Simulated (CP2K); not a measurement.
# SiN2H5O (SMILES N[Si](N)O) at GFN1-xTB

Aim: the energy difference between two shapes of SiN2H5O at GFN1-xTB, from 2 runs. 

The calculation is run with CP2K 2026.2.

3 further runs of the same task are left out: 3 set aside as unsound or not needed.

**1. The structure to begin with**

SiN2H5O: 9 atoms, total charge 0, spin state doublet. As SMILES, `N[Si](N)O`. The coordinates come from a GFN2-xTB relaxation. This is one conformer, not always the lowest.

Bond lengths: N1–Si2 1.735 Å, Si2–N3 1.740 Å, Si2–O4 1.642 Å, N1–H5 1.007 Å, N1–H6 1.015 Å, N3–H7 1.007 Å, N3–H8 1.008 Å, O4–H9 0.953 Å. Angles: N1–Si2–N3 115.0°, N1–Si2–O4 107.6°, N3–Si2–O4 101.7°, Si2–N1–H5 117.5°, Si2–N1–H6 115.7°, Si2–N3–H7 118.9°, Si2–N3–H8 115.7°, Si2–O4–H9 118.1°, H5–N1–H6 108.9°, H7–N3–H8 110.0°.

**2. Energy and gradient at GFN1-xTB**

File gas.inp:

```
&GLOBAL
    PROJECT_NAME gas
    RUN_TYPE ENERGY_FORCE
    PRINT_LEVEL MEDIUM
&END GLOBAL

&FORCE_EVAL
    METHOD Quickstep
    &DFT
        MULTIPLICITY 2
        UKS T
        &QS
            METHOD XTB
            EPS_DEFAULT 1.0E-10
            &XTB
                GFN_TYPE TBLITE
                &TBLITE
                    METHOD GFN1
                &END TBLITE
                CHECK_ATOMIC_CHARGES F
            &END XTB
        &END QS
        # cluster boundary conditions
        &POISSON
            PERIODIC NONE
            POISSON_SOLVER ANALYTIC
        &END POISSON
        # SCF settings
        &SCF
            SCF_GUESS ATOMIC
            EPS_SCF 1.0E-06
            MAX_SCF 150
            ADDED_MOS 8
            &DIAGONALIZATION
                ALGORITHM STANDARD
            &END DIAGONALIZATION
            &MIXING
                METHOD DIRECT_P_MIXING
                ALPHA 0.4
            &END MIXING
        &END SCF
        # extra output
        &PRINT
            &MOMENTS
                PERIODIC F
                REFERENCE COM
                MAX_MOMENT 1
            &END MOMENTS
            &MO ON
                ENERGIES T
                OCCUPATION_NUMBERS T
                NDIGITS 6
                &EACH
                    QS_SCF 0
                &END EACH
                ADD_LAST NUMERIC
            &END MO
            &HIRSHFELD OFF
            &END HIRSHFELD
        &END PRINT
    &END DFT
    # structure
    &SUBSYS
        &CELL
            ABC 10 11.9 11.3
            PERIODIC NONE
        &END CELL
        &COORD
            N      5.380240     7.381075     4.758790
            Si     5.332300     6.275385     6.094610
            N      4.536010     4.762155     5.770380
            O      4.356290     6.926755     7.243260
            H      6.015500     7.173055     4.006160
            H      4.480410     7.638465     4.367190
            H      5.055550     4.023965     5.324070
            H      3.984500     4.387105     6.526210
            H      4.295010     7.876035     7.293840
        &END COORD
    &END SUBSYS
    # extra output
    &PRINT
        &FORCES ON
        &END FORCES
    &END PRINT
&END FORCE_EVAL
```

The run is started by

```sh
$ OMP_NUM_THREADS=1 cp2k.psmp -i gas.inp -o gas.out
```

Standard output:

```text
CP2K| version string:                                       CP2K version 2026.2
[...]
 GLOBAL| Method name                                                        CP2K
[...]
 GLOBAL| Run type                                                   ENERGY_FORCE
[...]
                             - Atoms:                                          9
[...]
                             - Spherical basis functions:                     31
[...]
 Number of electrons:                                                         13
[...]
  *** SCF run converged in    16 steps ***
[...]
  Fermi energy:                                                -0.29461697503375
[...]
 TB_DIPOLE| Moment [Debye]          0.65566469       0.08002830      -0.69070579
 TB_DIPOLE| Derivative [a.u.]       0.00000000       0.00000000       0.00000000
[...]
 ENERGY| Total FORCE_EVAL ( QS ) energy [hartree]            -15.720285047456949
 FORCES| Atomic forces [hartree/bohr]
 FORCES|   Atom     x               y               z               |f|
 FORCES|      1 -5.03769975E-03 -2.47436543E-03 -9.40302404E-03   1.09506970E-02
 FORCES|      2  7.32237084E-03 -3.36004501E-03  9.76496192E-03   1.26594431E-02
 FORCES|      3  1.91106076E-03 -3.77526292E-03  3.70026452E-03   5.62109606E-03
 FORCES|      4  1.58345732E-03  5.65391768E-03 -6.92039601E-03   9.07557178E-03
 FORCES|      5  7.94052131E-04  4.84229639E-03 -1.70480134E-03   5.19468004E-03
 FORCES|      6  3.58518479E-03  3.10668503E-03 -6.02256517E-05   4.74433019E-03
 FORCES|      7 -3.98369497E-03 -1.79119514E-03 -1.56311964E-03   4.63913232E-03
 FORCES|      8 -1.29502101E-03 -3.09767773E-03 -1.53530169E-03   3.69186105E-03
 FORCES|      9 -4.87971010E-03  8.95647135E-04  7.72164194E-03   9.17809941E-03
 FORCES| Sum    -3.64291930E-17 -1.21213803E-16  3.98986399E-17
 FORCES| Total atomic force                                       1.32709358E-16
[...]
```

It took 0.46 s on 1 thread of Arm Neoverse N1, shared host; peak memory 0.14 GiB.

**3. The distorted shape**

File gas.inp:

```
&FORCE_EVAL
 METHOD QS
 &DFT
  CHARGE 0
  MULTIPLICITY 2
  LSD T
  &QS
   METHOD XTB
   EPS_DEFAULT 1.0E-10
   &XTB
    GFN_TYPE TBLITE
    &TBLITE
     METHOD GFN1
    &END TBLITE
    CHECK_ATOMIC_CHARGES F
   &END XTB
  &END QS
  &POISSON
   PERIODIC NONE
   POISSON_SOLVER ANALYTIC
  &END POISSON
  &SCF
   SCF_GUESS ATOMIC
   EPS_SCF 1.0E-06
   MAX_SCF 150
   ADDED_MOS 8
   &DIAGONALIZATION
    ALGORITHM STANDARD
   &END DIAGONALIZATION
   &MIXING
    METHOD DIRECT_P_MIXING
    ALPHA 0.4
   &END MIXING
  &END SCF
  &PRINT
   &MOMENTS
    PERIODIC F
    REFERENCE COM
    MAX_MOMENT 1
   &END MOMENTS
   &MO ON
    ENERGIES T
    OCCUPATION_NUMBERS T
    NDIGITS 6
    &EACH
     QS_SCF 0
    &END EACH
    ADD_LAST NUMERIC
   &END MO
   &HIRSHFELD OFF
   &END HIRSHFELD
  &END PRINT
 &END DFT
 &SUBSYS
  &CELL
   ABC [angstrom] 10 11.9 11.3
   PERIODIC NONE
  &END CELL
  &COORD
   N      5.403706     7.373074     4.817072
   Si     5.321524     6.252590     6.131098
   N      4.547882     4.777847     5.812264
   O      4.354106     6.916874     7.288212
   H      6.005594     7.121473     3.997217
   H      4.496430     7.633156     4.409650
   H      5.055484     4.022759     5.364584
   H      3.994406     4.372994     6.560355
   H      4.301580     7.877241     7.302784
  &END COORD
 &END SUBSYS
 &PRINT
  &FORCES ON
  &END FORCES
 &END PRINT
&END FORCE_EVAL

&GLOBAL
 PROJECT gas
 RUN_TYPE ENERGY_FORCE
 PRINT_LEVEL MEDIUM
&END GLOBAL
```

The run is started by

```sh
$ OMP_NUM_THREADS=1 cp2k.psmp -i gas.inp -o gas.out
```

Standard output:

```text
CP2K| version string:                                       CP2K version 2026.2
[...]
 GLOBAL| Method name                                                        CP2K
[...]
 GLOBAL| Run type                                                   ENERGY_FORCE
[...]
                             - Atoms:                                          9
[...]
                             - Spherical basis functions:                     31
[...]
 Number of electrons:                                                         13
[...]
  *** SCF run converged in    15 steps ***
[...]
  Fermi energy:                                                -0.29086149483256
[...]
 TB_DIPOLE| Moment [Debye]          0.55761969      -0.10478434      -0.84062680
 TB_DIPOLE| Derivative [a.u.]       0.00000000       0.00000000       0.00000000
[...]
 ENERGY| Total FORCE_EVAL ( QS ) energy [hartree]            -15.716116120218832
 FORCES| Atomic forces [hartree/bohr]
 FORCES|   Atom     x               y               z               |f|
 FORCES|      1  8.25907698E-04 -3.56055066E-03 -4.25407226E-02   4.26974557E-02
 FORCES|      2  1.79588831E-02  1.24836194E-02  1.86664898E-02   2.87541315E-02
 FORCES|      3 -7.99399166E-03 -3.20342683E-02  2.18435805E-03   3.30888149E-02
 FORCES|      4  1.69281544E-03  1.32786845E-02 -8.82732135E-03   1.60346715E-02
 FORCES|      5 -1.21743497E-02  1.02274331E-02  2.26200778E-02   2.76492875E-02
 FORCES|      6  9.47171205E-03  1.79735808E-03  5.79025347E-03   1.12459264E-02
 FORCES|      7 -5.62031323E-03  3.56104262E-03 -1.16119982E-03   6.75406029E-03
 FORCES|      8  1.09193372E-04  1.14284516E-03 -4.62996827E-03   4.77018075E-03
 FORCES|      9 -4.26985711E-03 -6.89616387E-03  7.89803294E-03   1.13211166E-02
 FORCES| Sum     1.60461922E-16 -6.59194921E-17  2.30718222E-16
 FORCES| Total atomic force                                       2.88659498E-16
[...]
```

Wall time 0.45 s (1 thread of Arm Neoverse N1, shared host); peak memory 0.14 GiB.

**4. Outcome**

Level: GFN1-xTB.

| quantity | value |
| --- | --- |
| first shape: total energy | -15.72029 Eh |
| first shape: dipole moment (from atomic charges alone) | 0.96 D |
| first shape: HOMO energy (highest over α and β) | -8.26 eV |
| first shape: LUMO energy (lowest over α and β) | -7.77 eV |
| first shape: largest force on an atom | 0.651 eV/Å |
| distorted shape: total energy | -15.71612 Eh |
| distorted shape: dipole moment (from atomic charges alone) | 1.01 D |
| distorted shape: HOMO energy (highest over α and β) | -8.16 eV |
| distorted shape: LUMO energy (lowest over α and β) | -7.67 eV |
| distorted shape: largest force on an atom | 2.196 eV/Å |
| energy change with the atoms displaced | 0.113 eV |

With the atoms displaced the energy rises by 0.11 eV (2.6 kcal/mol). The first shape isn't relaxed at this level, so the change isn't measured from a minimum. The largest force (first shape) is 0.65 eV/Å: the shape isn't a stationary point for this species at this level. The dipole (first shape) comes from point charges on the atoms alone, without atomic dipoles, so it is partial. The dipole (distorted shape) comes from point charges on the atoms alone, without atomic dipoles, so it is partial.
